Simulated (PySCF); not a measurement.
# From one method to the next for SnF, part 2 of 2

PySCF 2.14.0; each run moves one setting of the base script, with the edits that it forces. The steps go on from the part before.

### 6 NEVPT2 (ROHF)

Edit 4 changes step after the SCF: mp2 → nevpt2; SCF type: UHF → ROHF; active space: none → 7 electrons in 8 orbitals.

input.py reads:

```python
from pyscf import gto, scf, mcscf, mrpt

mol = gto.M(
    atom='Sn 0 0 0; F 0 0 1.965',
    basis='def2-svpd',
    ecp={'Sn': 'def2-svpd'},
    charge=0,
    spin=1,
    verbose=4,
)
mf = scf.ROHF(mol)
mf.kernel()
mc = mcscf.CASSCF(mf, 8, 7)
mc.kernel()
mc.analyze()
mrpt.NEVPT(mc).kernel()
mf.dip_moment()
print('orbital energies (hartree):', mf.mo_energy[..., max(0, mol.nelec[1]-3):mol.nelec[0]+3].round(4))
```

Run with:

```sh
$ python input.py
```

What it wrote:

```text
[lines on the frontier levels of each cycle are left out]
[... 20 set-up lines left out, the same as in an earlier log ...]
******** <class 'pyscf.scf.rohf.ROHF'> ********
method = ROHF
[... 12 set-up lines left out, the same as in an earlier log ...]
num. doubly occ = 15  num. singly occ = 1
[... 1 set-up line left out, the same as in an earlier log ...]
init E= -289.107315383078

cycle= 1 E= -312.375816754728  delta_E= -23.3  |g|= 1.32  |ddm|= 4.68
cycle= 2 E= -312.709952402616  delta_E= -0.334  |g|= 0.442  |ddm|= 2.92
cycle= 3 E= -312.734151327594  delta_E= -0.0242  |g|= 0.0642  |ddm|= 0.334
cycle= 4 E= -312.73483857266  delta_E= -0.000687  |g|= 0.0357  |ddm|= 0.0659
cycle= 5 E= -312.735079198636  delta_E= -0.000241  |g|= 0.0038  |ddm|= 0.0233
cycle= 6 E= -312.735091287509  delta_E= -1.21e-05  |g|= 0.000285  |ddm|= 0.0138
cycle= 7 E= -312.735091358236  delta_E= -7.07e-08  |g|= 7.39e-05  |ddm|= 0.000918
cycle= 8 E= -312.735091363916  delta_E= -5.68e-09  |g|= 2.23e-05  |ddm|= 0.000247
cycle= 9 E= -312.735091364419  delta_E= -5.03e-10  |g|= 5.79e-06  |ddm|= 4.58e-05
Extra cycle  E= -312.73509136444  delta_E= -2.12e-11  |g|= 2.77e-06  |ddm|= 7.82e-06
converged SCF energy = -312.73509136444

******** <class 'pyscf.mcscf.mc1step.CASSCF'> ********
CAS (4e+3e, 8o), ncore = 12, nvir = 35
max_cycle_macro = 50
max_cycle_micro = 4
conv_tol = 1e-07
conv_tol_grad = None
orbital rotation max_stepsize = 0.02
orbital rotation threshold for CI restart = 0.01
augmented hessian ah_max_cycle = 30
augmented hessian ah_conv_tol = 1e-12
augmented hessian ah_linear dependence = 1e-14
augmented hessian ah_level shift = 1e-08
augmented hessian ah_start_tol = 2.5
augmented hessian ah_start_cycle = 3
augmented hessian ah_grad_trust_region = 3
kf_trust_region = 3
kf_interval = 4
ci_response_space = 4
ci_grad_trust_region = 3
with_dep4 0
natorb = False
canonicalization = True
sorting_mo_energy = False
ao2mo_level = 2
internal_rotation = False
******** <class 'pyscf.fci.direct_spin1.FCISolver'> ********
max. cycles = 50
conv_tol = 1e-08
davidson only = False
linear dependence = 1e-12
level shift = 0.001
max iter space = 12
nroots = 1
pspace_size = 400
spin = None
CASCI E = -312.743757703900  S^2 = 0.7500000
Set conv_tol_grad to 0.000316228
macro iter   1 ( 21 JK    4 micro), CASSCF E = -312.757184785157  dE = -1.34270813e-02  S^2 = 0.7500000
               |grad[o]|=0.0182  |grad[c]|=0.0158  |ddm|=0.0404  |maxRot[o]|=0.293
macro iter   2 ( 21 JK    4 micro), CASSCF E = -312.761544646730  dE = -4.35986157e-03  S^2 = 0.7500000
               |grad[o]|=0.0129  |grad[c]|=0.0091  |ddm|=0.0144  |maxRot[o]|=0.258
macro iter   3 ( 21 JK    4 micro), CASSCF E = -312.765021550638  dE = -3.47690391e-03  S^2 = 0.7500000
               |grad[o]|=0.00838  |grad[c]|=0.00621  |ddm|=0.00702  |maxRot[o]|=0.308
macro iter   4 ( 21 JK    4 micro), CASSCF E = -312.767311026038  dE = -2.28947540e-03  S^2 = 0.7500000
               |grad[o]|=0.0062  |grad[c]|=0.0039  |ddm|=0.00391  |maxRot[o]|=0.302
macro iter   5 ( 17 JK    4 micro), CASSCF E = -312.767719473999  dE = -4.08447962e-04  S^2 = 0.7500000
               |grad[o]|=0.00324  |grad[c]|=0.00721  |ddm|=0.00378  |maxRot[o]|=0.167
macro iter   6 ( 10 JK    3 micro), CASSCF E = -312.767730219564  dE = -1.07455643e-05  S^2 = 0.7500000
               |grad[o]|=0.0011  |grad[c]|=0.000581  |ddm|=0.00149  |maxRot[o]|=0.056
macro iter   7 (  9 JK    3 micro), CASSCF E = -312.767729088182  dE =  1.13138202e-06  S^2 = 0.7500000
               |grad[o]|=0.000437  |grad[c]|=0.0014  |ddm|=0.000334  |maxRot[o]|=0.0518
macro iter   8 ( 16 JK    4 micro), CASSCF E = -312.767730698423  dE = -1.61024150e-06  S^2 = 0.7500000
               |grad[o]|=0.000463  |grad[c]|=0.00118  |ddm|=0.00019  |maxRot[o]|=0.037
macro iter   9 ( 10 JK    3 micro), CASSCF E = -312.767731530657  dE = -8.32233980e-07  S^2 = 0.7500000
               |grad[o]|=0.000346  |grad[c]|=0.000777  |ddm|=0.000299  |maxRot[o]|=0.0307
macro iter  10 ( 10 JK    3 micro), CASSCF E = -312.767732838880  dE = -1.30822247e-06  S^2 = 0.7500000
               |grad[o]|=0.000296  |grad[c]|=0.00336  |ddm|=0.000269  |maxRot[o]|=0.0524
[... 32 lines of further cycles left out ...]
macro iter  27 ( 16 JK    4 micro), CASSCF E = -312.811860922827  dE = -9.05707881e-04  S^2 = 0.7500000
               |grad[o]|=0.00688  |grad[c]|=0.00485  |ddm|=0.0125  |maxRot[o]|=0.149
macro iter  28 ( 13 JK    4 micro), CASSCF E = -312.811929829706  dE = -6.89068788e-05  S^2 = 0.7500000
               |grad[o]|=0.00213  |grad[c]|=0.00152  |ddm|=0.00362  |maxRot[o]|=0.0272
macro iter  29 ( 10 JK    4 micro), CASSCF E = -312.811939280857  dE = -9.45115102e-06  S^2 = 0.7500000
               |grad[o]|=0.000501  |grad[c]|=0.000628  |ddm|=0.00143  |maxRot[o]|=0.0113
macro iter  30 (  3 JK    1 micro), CASSCF E = -312.811940105622  dE = -8.24764982e-07  S^2 = 0.7500000
               |grad[o]|=0.000217  |grad[c]|=0.000392  |ddm|=0.000222  |maxRot[o]|=0.00174
macro iter  31 (  3 JK    1 micro), CASSCF E = -312.811940639656  dE = -5.34033688e-07  S^2 = 0.7500000
               |grad[o]|=0.00014  |grad[c]|=0.00033  |ddm|=0.000194  |maxRot[o]|=0.00146
macro iter  32 (  3 JK    1 micro), CASSCF E = -312.811941001245  dE = -3.61589230e-07  S^2 = 0.7500000
               |grad[o]|=0.000119  |grad[c]|=0.000274  |ddm|=0.000174  |maxRot[o]|=0.0012
macro iter  33 (  3 JK    1 micro), CASSCF E = -312.811941253622  dE = -2.52377333e-07  S^2 = 0.7500000
               |grad[o]|=0.000107  |grad[c]|=0.000228  |ddm|=0.000164  |maxRot[o]|=0.00101
macro iter  34 (  3 JK    1 micro), CASSCF E = -312.811941430290  dE = -1.76668095e-07  S^2 = 0.7500000
               |grad[o]|=8.61e-05  |grad[c]|=0.00019  |ddm|=0.000141  |maxRot[o]|=0.00082
macro iter  35 (  3 JK    1 micro), CASSCF E = -312.811941552722  dE = -1.22431572e-07  S^2 = 0.7500000
               |grad[o]|=7.45e-05  |grad[c]|=0.00016  |ddm|=0.000124  |maxRot[o]|=0.0007
macro iter  36 (  3 JK    1 micro), CASSCF E = -312.811941638298  dE = -8.55763460e-08  S^2 = 0.7500000
               |grad[o]|=6.14e-05  |grad[c]|=0.000134  |ddm|=0.000103  |maxRot[o]|=0.000566
1-step CASSCF converged in  36 macro (434 JK 104 micro) steps
CASSCF canonicalization
Density matrix diagonal elements [1.97700419 1.97676321 1.94159113 1.00001065 0.04399983 0.01161542
 0.03165253 0.01736304]
CASSCF energy = -312.811941638298
CASCI E = -312.811941638298  E(CI) = -12.0379406938841  S^2 = 0.7500000
Natural occ [1.97929732 1.97823606 1.94129352 0.99999775 0.04327153 0.03076677
 0.01555723 0.01157981]
Natural orbital (expansion on meta-Lowdin AOs) in CAS space
               #1        #2        #3        #4        #5
0 Sn 4s         -0.00000   0.00589   0.02324  -0.00000   0.00000
[... 334 lines left out ...]
spop of 0 Sn 6dxz       0.00044
spop of 0 Sn 6dx2-y2    0.00000
spop of 1 F 1s          0.00000
spop of 1 F 2s          0.00017
spop of 1 F 3s         -0.00107
spop of 1 F 4s         -0.00101
spop of 1 F 2px         0.00223
spop of 1 F 2py        -0.00132
spop of 1 F 2pz         0.00101
spop of 1 F 3px         0.02500
spop of 1 F 3py         0.00028
spop of 1 F 3pz        -0.00105
spop of 1 F 4px         0.02213
spop of 1 F 4py         0.00003
spop of 1 F 4pz         0.00032
spop of 1 F 3dxy        0.00000
spop of 1 F 3dyz        0.00003
spop of 1 F 3dz^2      -0.00006
spop of 1 F 3dxz        0.00452
spop of 1 F 3dx2-y2     0.00000
spop of 1 F 4dxy        0.00000
spop of 1 F 4dyz        0.00015
spop of 1 F 4dz^2      -0.00028
spop of 1 F 4dxz        0.03368
spop of 1 F 4dx2-y2     0.00001
Mulliken atomic spins:
spin of  0Sn =      0.91523
spin of  1F =      0.08477

******** <class 'pyscf.mrpt.nevpt2.NEVPT'> ********
NEVPT2 (4e+3e, 8o), ncore = 12, nvir = 35
root = 0
Natural occ [1.97929732 1.97823606 1.94129352 0.99999775 0.04327153 0.03076677
 0.01555723 0.01157981]
Natural orbital (expansion on meta-Lowdin AOs) in CAS space
               #1        #2        #3        #4        #5
0 Sn 4s         -0.00000   0.00589   0.02324  -0.00000   0.00000
0 Sn 5s          0.00000  -0.34328  -0.90991   0.00031   0.00000
0 Sn 6s         -0.00000   0.06689  -0.00634   0.00015   0.00000
0 Sn 7s          0.00000  -0.01649  -0.05709   0.00012   0.00000
0 Sn 8s          0.00000  -0.01976  -0.05134  -0.00002   0.00000
0 Sn 4px         0.00000  -0.05719   0.01668  -0.00001  -0.00000
0 Sn 4py        -0.00049  -0.00000   0.00005   0.10288   0.00535
0 Sn 4pz         0.01152  -0.00000   0.00000   0.00442  -0.12462
0 Sn 5px        -0.00000   0.10433  -0.09136   0.00003  -0.00000
0 Sn 5py        -0.00011   0.00000  -0.00000  -0.04288  -0.00220
0 Sn 5pz         0.00263   0.00000  -0.00000  -0.00184   0.05131
0 Sn 6px        -0.00000   0.05261  -0.06618   0.00002  -0.00000
0 Sn 6py        -0.00367  -0.00004   0.00034   0.93904   0.03636
0 Sn 6pz         0.08532  -0.00000   0.00001   0.04034  -0.84634
0 Sn 7px        -0.00000   0.10464  -0.17965   0.00009  -0.00000
0 Sn 7py        -0.00115  -0.00000   0.00006   0.03437   0.01185
0 Sn 7pz         0.02683  -0.00000   0.00000   0.00148  -0.27594
0 Sn 4dxy        0.08562   0.00000   0.00000  -0.00121   0.04887
0 Sn 4dyz       -0.00000   0.11848  -0.03527   0.00002   0.00000
0 Sn 4dz^2      -0.00368   0.00000   0.00005  -0.02810  -0.00210
0 Sn 4dxz        0.00000   0.01579   0.03860  -0.00009   0.00013
0 Sn 4dx2-y2    -0.00006   0.00149   0.00373   0.00001   0.00015
0 Sn 5dxy       -0.00914   0.00000   0.00000   0.00020  -0.04453
0 Sn 5dyz        0.00000  -0.01406   0.00358  -0.00004   0.00000
0 Sn 5dz^2      -0.00039  -0.00001  -0.00002  -0.00462  -0.00191
0 Sn 5dxz        0.00000   0.00574   0.01594  -0.00000  -0.00011
0 Sn 5dx2-y2     0.00000  -0.00002  -0.00027  -0.00004  -0.00468
0 Sn 6dxy       -0.01653   0.00000   0.00000   0.00493  -0.15331
0 Sn 6dyz        0.00000  -0.01162  -0.00049   0.00000  -0.00000
0 Sn 6dz^2      -0.00071  -0.00001  -0.00005  -0.11487  -0.00659
0 Sn 6dxz        0.00000   0.00439   0.01269   0.00051  -0.00038
0 Sn 6dx2-y2     0.00000   0.00011   0.00033  -0.00002  -0.00124
1 F 1s           0.00000   0.00007  -0.00056   0.00000   0.00000
1 F 2s          -0.00000   0.19496  -0.13398   0.00003  -0.00000
1 F 3s          -0.00000   0.02364  -0.10722   0.00004  -0.00000
1 F 4s          -0.00000   0.00041  -0.05639   0.00001   0.00000
1 F 2px          0.04239   0.00016  -0.00030   0.04760   0.00470
1 F 2py          0.98680  -0.00001   0.00001  -0.00204   0.10935
1 F 2pz         -0.00000   0.88887  -0.27334   0.00011   0.00000
1 F 3px         -0.00320  -0.00002   0.00007   0.15917   0.01476
1 F 3py         -0.07460   0.00000  -0.00000  -0.00684   0.34367
1 F 3pz          0.00000  -0.03566   0.08749  -0.00002   0.00000
1 F 4px          0.00017  -0.00000   0.00004   0.14977   0.00144
1 F 4py          0.00385   0.00000  -0.00000  -0.00643   0.03354
1 F 4pz         -0.00000   0.04306  -0.02428   0.00001  -0.00000
1 F 3dxy         0.00000   0.00010  -0.00004   0.00000   0.00003
1 F 3dyz         0.03436  -0.00000   0.00000   0.00291  -0.05375
1 F 3dz^2       -0.00000   0.03749  -0.02240   0.00001   0.00000
1 F 3dxz         0.00148   0.00001  -0.00003  -0.06767  -0.00231
1 F 3dx2-y2      0.00000  -0.00131   0.00008  -0.00002   0.00000
1 F 4dxy         0.00000   0.00012  -0.00009   0.00000   0.00020
1 F 4dyz         0.04233  -0.00000   0.00000   0.00794  -0.15992
1 F 4dz^2       -0.00000   0.03541  -0.03245   0.00002  -0.00000
1 F 4dxz         0.00182   0.00002  -0.00007  -0.18475  -0.00687
1 F 4dx2-y2     -0.00000  -0.00176   0.00017  -0.00005   0.00002
               #6        #7        #8
0 Sn 4s          0.00482  -0.00000  -0.00310
0 Sn 5s         -0.16957  -0.00000   0.01559
0 Sn 6s          0.05341  -0.00000  -0.17176
0 Sn 7s          0.01791  -0.00000  -0.06707
0 Sn 8s         -0.03583  -0.00000   0.00909
0 Sn 4px         0.03994  -0.00000   0.02019
0 Sn 4py         0.00001   0.00184   0.00004
0 Sn 4pz         0.00000  -0.04281   0.00000
0 Sn 5px         0.21045  -0.00000  -0.01024
0 Sn 5py        -0.00000  -0.00075  -0.00001
0 Sn 5pz        -0.00000   0.01748  -0.00000
0 Sn 6px         0.28812  -0.00000   0.02625
0 Sn 6py         0.00011   0.00785   0.00029
0 Sn 6pz         0.00000  -0.18277   0.00001
0 Sn 7px         0.60501  -0.00000   0.08147
0 Sn 7py        -0.00002   0.00743   0.00000
0 Sn 7pz        -0.00000  -0.17291   0.00000
0 Sn 4dxy        0.00000   0.15136   0.00001
0 Sn 4dyz       -0.08786   0.00000  -0.22256
0 Sn 4dz^2       0.00004  -0.00650   0.00018
0 Sn 4dxz        0.06607   0.00010   0.15951
0 Sn 4dx2-y2    -0.00051   0.00010  -0.00098
0 Sn 5dxy       -0.00000  -0.11303  -0.00001
0 Sn 5dyz       -0.04021  -0.00000  -0.18207
0 Sn 5dz^2       0.00003  -0.00486   0.00013
0 Sn 5dxz       -0.03763  -0.00008  -0.09460
0 Sn 5dx2-y2     0.01734  -0.00351   0.04093
0 Sn 6dxy       -0.00001  -0.36594  -0.00002
0 Sn 6dyz       -0.17485   0.00000  -0.57620
0 Sn 6dz^2       0.00013  -0.01572   0.00050
0 Sn 6dxz       -0.20088  -0.00028  -0.46908
0 Sn 6dx2-y2     0.00641  -0.00092   0.01460
1 F 1s          -0.00081  -0.00000  -0.00167
1 F 2s          -0.04695   0.00000   0.03089
1 F 3s           0.18069   0.00000  -0.07718
1 F 4s           0.00572  -0.00000   0.16497
1 F 2px         -0.00001  -0.00271   0.00005
1 F 2py          0.00000  -0.06302  -0.00000
1 F 2pz         -0.20177  -0.00000   0.05326
1 F 3px         -0.00009  -0.03464   0.00024
1 F 3py          0.00000  -0.80639  -0.00001
1 F 3pz         -0.50080   0.00000   0.35839
1 F 4px          0.00008   0.01413   0.00002
1 F 4py         -0.00000   0.32892  -0.00000
1 F 4pz          0.22526  -0.00000  -0.34406
1 F 3dxy        -0.00012   0.00002  -0.00027
1 F 3dyz         0.00000   0.01509   0.00000
1 F 3dz^2        0.03135  -0.00000   0.01169
1 F 3dxz        -0.00001   0.00065  -0.00004
1 F 3dx2-y2      0.00234   0.00000   0.00525
1 F 4dxy        -0.00029   0.00016  -0.00310
1 F 4dyz         0.00000   0.02113   0.00001
1 F 4dz^2        0.08521  -0.00000   0.03056
1 F 4dxz        -0.00003   0.00091  -0.00013
1 F 4dx2-y2      0.00686   0.00002   0.04381
<CAS-nat-orb|mo-hf>  13     14       0.99950002
<CAS-nat-orb|mo-hf>  14     12       0.92805172
<CAS-nat-orb|mo-hf>  15     15       0.97397128
<CAS-nat-orb|mo-hf>  16     16       0.99971475
<CAS-nat-orb|mo-hf>  17     17       0.89391882
<CAS-nat-orb|mo-hf>  18     19       0.59132621
<CAS-nat-orb|mo-hf>  18     25      -0.48444705
<CAS-nat-orb|mo-hf>  19     26      -0.47999853
<CAS-nat-orb|mo-hf>  19     43      -0.69492669
<CAS-nat-orb|mo-hf>  20     39       0.55982158
Sr    (-1)',   E = -0.01379642732720
Si    (+1)',   E = -0.00343724043098
Sijrs (0)  ,   E = -0.05720851748780
Sijr  (+1) ,   E = -0.01300789086616
Srsi  (-1) ,   E = -0.04164848914303
Srs   (-2) ,   E = -0.02740450286962
Sij   (+2) ,   E = -0.00198817612372
Sir   (0)' ,   E = -0.06283725464965
Nevpt2 Energy = -0.221328498898171
Dipole moment(X, Y, Z, Debye): -0.00000,  0.00000, -3.08885
orbital energies (hartree): [-0.5844 -0.5792 -0.4526 -0.1073 -0.0046  0.0718  0.0736]
```

It took 15 s on 1 thread, shared host.

Result: E(SCF) = -312.735091 Eh (+0.0964 eV from the base), 9 cycles, E(CAS) − E(SCF) = -0.07685 Eh, NEVPT2 = -0.22133 Eh, μ = 3.09 D (of the SCF density).

Natural occupations of the active orbitals: 1.98, 1.98, 1.94, 1.00, 0.04, 0.03, 0.02, 0.01. All lie within 0.1 of a whole number.

### 7 Side by side

This closing draws on all 2 parts.

```csv
run,E(SCF) (hartree),from base (eV),cycles,"gap, α spin (eV)",SCF dipole (D),after the SCF
base,-312.738633,0,12,7.02,3.11,MP2 correlation -8.138 eV
pbe (UKS),-313.989889,not comparable,10,0.11,2.68,n/a
lc_wpbe (UKS),-314.053891,not comparable,11,6.47,2.91,n/a
stability test,-312.738633,0.0000,12,7.02,3.11,unstable: UHF/UKS -> GHF/GKS
NEVPT2 (ROHF),-312.735091,+0.0964,9,n/a,3.09,"NEVPT2 correlation -8.114 eV (from the SCF energy, the CASSCF gain included)"
```

Wall time on 1 thread, shared host, start-up included: base 1 s; pbe (UKS) 2.4 s; lc_wpbe (UKS) 4 s; stability test 1.9 s; NEVPT2 (ROHF) 15 s.

In words: A lower total energy from another functional means nothing by itself. The dearest run is “NEVPT2 (ROHF)”, at 15 s against 1 s.
